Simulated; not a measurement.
# FGaH4O: two geometries relaxed, part 2 of 2

Aim: relax the geometries before and after the reaction (ligand exchange), and see whether they are two minima and how far apart in energy. Meant to form: Ga1–F6, H7–O2; to break: Ga1–O2, H7–F6. The start is a guess near the saddle point, from which both ends are pulled out.

RKS B3LYP-D4/def2-SVP. Earlier steps stand in the parts before.

**5. End point B**

It starts where the restrained run ended.

The input, input.yaml:

```yaml
crystal:
  periodic: [false, false, false]
  atoms:
    - { symbol: Ga, position_ang: [0.044839, 0.388525, -0.52173] }
    - { symbol: O, position_ang: [-0.022081, -0.012296, 2.424478] }
    - { symbol: H, position_ang: [-0.938593, -0.120989, 2.715594] }
    - { symbol: H, position_ang: [1.474139, -0.11801, -0.888375] }
    - { symbol: H, position_ang: [-1.386482, -0.123374, -0.882302] }
    - { symbol: F, position_ang: [0.023128, 1.908229, 0.326203] }
    - { symbol: H, position_ang: [0.04465, 0.950915, 2.216431] }
basis:
  gaussian: { orbitals: def2-SVP }
hamiltonian:
  xc: b3lyp
  dispersion: d4
relax:
  f_tol: 0.03
  max_steps: 50
```

On the command line:

```sh
$ dft run input.yaml --threads 1 --pin off --max-ram 2048MiB --backend cpu --events-out ev --progress --plain --runs-dir out
```

What it wrote:

```text
Warning: RAYON_NUM_THREADS=1 ignored (pool sized by the plan → 1); use --threads N
The last accepted step is kept in <dir> (removed where the run ends without a failure and the disk answers)
Engine: dft, aarch64-unknown-linux-gnu
Functional definition: B3LYP
  parameter a0 = 0.2
  parameter ax = 0.72
  parameter ac = 0.81
  exchange = (1 - a0 - ax)*slater_x + ax*b88_x + a0*exact_x
  correlation = (1 - ac)*vwn_rpa_c + ac*lyp_c
839 factors; integrals over basis functions are off by at most 6.4e-4 eV
mean field evaluation 1: about -57193.1017 eV, gradient 6.1e1 eV
mean field evaluation 2: about -57179.4853 eV, gradient 1.1e2 eV
mean field evaluation 4: about -57198.9507 eV, gradient 4.6e0 eV
mean field evaluation 8: about -57198.9871 eV, gradient 5.1e-2 eV
mean field -57198.98712014 eV, -2102.0240057993 hartree, gradient 1.9e-5 eV, S^2 0.000000; 0 other end points of the search recorded, 0 dependent functions left out
the calculation of the forces begins
reference -57198.98735708 eV, -2102.0240145066 hartree; 26, 26 occupied and 54, 54 virtual orbitals, 839 factors
relax step   1: F+E_penalty+E_count = -57199.12143622 eV  Δ(F+E_penalty+E_count) = +0.000e0 eV  max|allowed force component| = 1.145e0 eV/Å  Δτ_max = 0.0000 Å  (24 SCF iters, accepted)
these checks for a lower state are left out or cut short: starts, cluster_reference, orbital_swaps, neighbouring_geometries, increment
839 factors; integrals over basis functions are off by at most 7.3e-4 eV
mean field evaluation 16: about -57199.1293 eV, gradient 3.6e-1 eV
mean field -57199.13751902 eV, -2102.0295328562 hartree, gradient 1.2e-5 eV, S^2 0.000000; 0 other end points of the search recorded, 0 dependent functions left out
the calculation of the forces begins
reference -57199.13775309 eV, -2102.0295414579 hartree; 26, 26 occupied and 54, 54 virtual orbitals, 839 factors
relax step   2: F+E_penalty+E_count = -57199.27758633 eV  Δ(F+E_penalty+E_count) = -1.562e-1 eV  max|allowed force component| = 9.451e-1 eV/Å  Δτ_max = 0.1950 Å  (28 SCF iters, accepted)
these checks for a lower state are left out or cut short: starts, cluster_reference, orbital_swaps, neighbouring_geometries, increment
839 factors; integrals over basis functions are off by at most 7.6e-4 eV
mean field -57199.32144973 eV, -2102.0362921851 hartree, gradient 6.0e-6 eV, S^2 0.000000; 0 other end points of the search recorded, 0 dependent functions left out
the calculation of the forces begins
reference -57199.32168004 eV, -2102.0363006487 hartree; 26, 26 occupied and 54, 54 virtual orbitals, 839 factors
relax step   3: F+E_penalty+E_count = -57199.46767275 eV  Δ(F+E_penalty+E_count) = -1.901e-1 eV  max|allowed force component| = 1.077e0 eV/Å  Δτ_max = 0.1953 Å  (29 SCF iters, accepted)
these checks for a lower state are left out or cut short: starts, cluster_reference, orbital_swaps, neighbouring_geometries, increment
839 factors; integrals over basis functions are off by at most 6.4e-4 eV
mean field evaluation 32: about -57199.3929 eV, gradient 2.1e-4 eV
mean field -57199.39289556 eV, -2102.0389177708 hartree, gradient 2.0e-5 eV, S^2 0.000000; 0 other end points of the search recorded, 0 dependent functions left out
the calculation of the forces begins
reference -57199.39312422 eV, -2102.0389261741 hartree; 26, 26 occupied and 54, 54 virtual orbitals, 839 factors
relax step   4: F+E_penalty+E_count = -57199.54323482 eV  Δ(F+E_penalty+E_count) = -7.556e-2 eV  max|allowed force component| = 9.665e-1 eV/Å  Δτ_max = 0.1944 Å  (28 SCF iters, accepted)
these checks for a lower state are left out or cut short: starts, cluster_reference, orbital_swaps, neighbouring_geometries, increment
839 factors; integrals over basis functions are off by at most 5.7e-4 eV
mean field -57199.41954854 eV, -2102.0398972499 hartree, gradient 8.2e-5 eV, S^2 0.000000; 0 other end points of the search recorded, 0 dependent functions left out
the calculation of the forces begins
reference -57199.41977728 eV, -2102.0399056558 hartree; 26, 26 occupied and 54, 54 virtual orbitals, 839 factors
relax step   5: F+E_penalty+E_count = -57199.56900538 eV  Δ(F+E_penalty+E_count) = -2.577e-2 eV  max|allowed force component| = 3.274e-1 eV/Å  Δτ_max = 0.0456 Å  (26 SCF iters, accepted)
these checks for a lower state are left out or cut short: starts, cluster_reference, orbital_swaps, neighbouring_geometries, increment
839 factors; integrals over basis functions are off by at most 5.1e-4 eV
mean field -57199.42466641 eV, -2102.0400853279 hartree, gradient 7.4e-6 eV, S^2 0.000000; 0 other end points of the search recorded, 0 dependent functions left out
the calculation of the forces begins
reference -57199.42489499 eV, -2102.0400937281 hartree; 26, 26 occupied and 54, 54 virtual orbitals, 839 factors
relax step   6: F+E_penalty+E_count = -57199.57405667 eV  Δ(F+E_penalty+E_count) = -5.051e-3 eV  max|allowed force component| = 6.983e-2 eV/Å  Δτ_max = 0.0271 Å  (28 SCF iters, accepted)
these checks for a lower state are left out or cut short: starts, cluster_reference, orbital_swaps, neighbouring_geometries, increment
839 factors; integrals over basis functions are off by at most 4.8e-4 eV
mean field -57199.42514746 eV, -2102.0401030062 hartree, gradient 7.1e-6 eV, S^2 0.000000; 0 other end points of the search recorded, 0 dependent functions left out
the calculation of the forces begins
reference -57199.42537591 eV, -2102.0401114016 hartree; 26, 26 occupied and 54, 54 virtual orbitals, 839 factors
relax step   7: F+E_penalty+E_count = -57199.57467734 eV  Δ(F+E_penalty+E_count) = -6.207e-4 eV  max|allowed force component| = 3.588e-2 eV/Å  Δτ_max = 0.0168 Å  (27 SCF iters, accepted)
these checks for a lower state are left out or cut short: starts, cluster_reference, orbital_swaps, neighbouring_geometries, increment
839 factors; integrals over basis functions are off by at most 4.9e-4 eV
mean field -57199.42527054 eV, -2102.0401075295 hartree, gradient 2.5e-5 eV, S^2 0.000000; 0 other end points of the search recorded, 0 dependent functions left out
the calculation of the forces begins
reference -57199.42549894 eV, -2102.0401159230 hartree; 26, 26 occupied and 54, 54 virtual orbitals, 839 factors
relax step   8: F+E_penalty+E_count = -57199.57480307 eV  Δ(F+E_penalty+E_count) = -1.257e-4 eV  max|allowed force component| = 1.367e-2 eV/Å  Δτ_max = 0.0042 Å  (22 SCF iters, accepted)
839 factors; integrals over basis functions are off by at most 4.9e-4 eV
mean field evaluation 64: about -57184.7826 eV, gradient 9.6e1 eV
mean field -57199.42527054 eV, -2102.0401075295 hartree, gradient 2.5e-5 eV, S^2 0.000000; 1 other end points of the search recorded, 0 dependent functions left out
the calculation of the forces begins
reference -57199.42549894 eV, -2102.0401159230 hartree; 26, 26 occupied and 54, 54 virtual orbitals, 839 factors
Total energy: -57199.57503147 eV, -2102.0456111422 hartree
Atom 0 at     0.020589     0.329331    -0.173478 Å, force     0.002448    -0.004749     0.002344 eV/Å
Atom 1 at    -0.000291     0.043928     1.966576 Å, force    -0.001102    -0.013667     0.000440 eV/Å
Atom 2 at    -0.853132    -0.240956     2.328251 Å, force    -0.000962     0.001087     0.001716 eV/Å
Atom 3 at     1.422540    -0.189704    -0.624962 Å, force     0.000823    -0.000152    -0.002987 eV/Å
Atom 4 at    -1.423547    -0.140583    -0.569178 Å, force     0.000090     0.001114    -0.000357 eV/Å
Atom 5 at     0.051828     2.050804     0.398125 Å, force    -0.001804     0.003613     0.003781 eV/Å
Atom 6 at     0.021613     1.020182     2.064964 Å, force     0.000508     0.012754    -0.004937 eV/Å
Dipole moment:    -0.291850    -0.338607     0.481454 e Å
```

It took 27 s on 1 thread of Arm Neoverse V1, shared host; peak memory 0.14 GiB.

Step by step:

| step | energy from step 1 (eV) | largest force component (eV/Å) |
| --- | --- | --- |
| 1 | 0.0000 | 1.1452 |
| 2 | -0.1561 | 0.9451 |
| 3 | -0.3462 | 1.0771 |
| 4 | -0.4218 | 0.9665 |
| 5 | -0.4476 | 0.3274 |
| 6 | -0.4526 | 0.0698 |
| 7 | -0.4532 | 0.0359 |
| 8 | -0.4534 | 0.0137 |

Step 1 is the start.

After: Bond lengths: Ga1–O2 2.159 Å, O2–H3 0.969 Å, Ga1–H4 1.562 Å, Ga1–H5 1.569 Å, Ga1–F6 1.814 Å, O2–H7 0.981 Å. Angles: Ga1–O2–H3 114.7°, Ga1–O2–H7 88.1°, H3–O2–H7 105.9°, O2–Ga1–H4 104.6°, O2–Ga1–H5 101.6°, O2–Ga1–F6 79.2°, H4–Ga1–H5 130.8°, H4–Ga1–F6 113.0°, H5–Ga1–F6 112.3°.

Pairs that crossed the distance rule for bonds on the way: came closer Ga1–O2.

**6. Summary of results**

What follows sums up all 2 parts.

| quantity | value |
| --- | --- |
| end A | 15 moves, 0.897 eV lower |
| end B | 7 moves, 0.453 eV lower |
| largest difference between the ends | 0.02 Å |
| end B relative to end A | -0.000 eV |

In words: The two relaxations end at one structure, within 0.02 Å: no second minimum was found from this start, which doesn't rule one out.
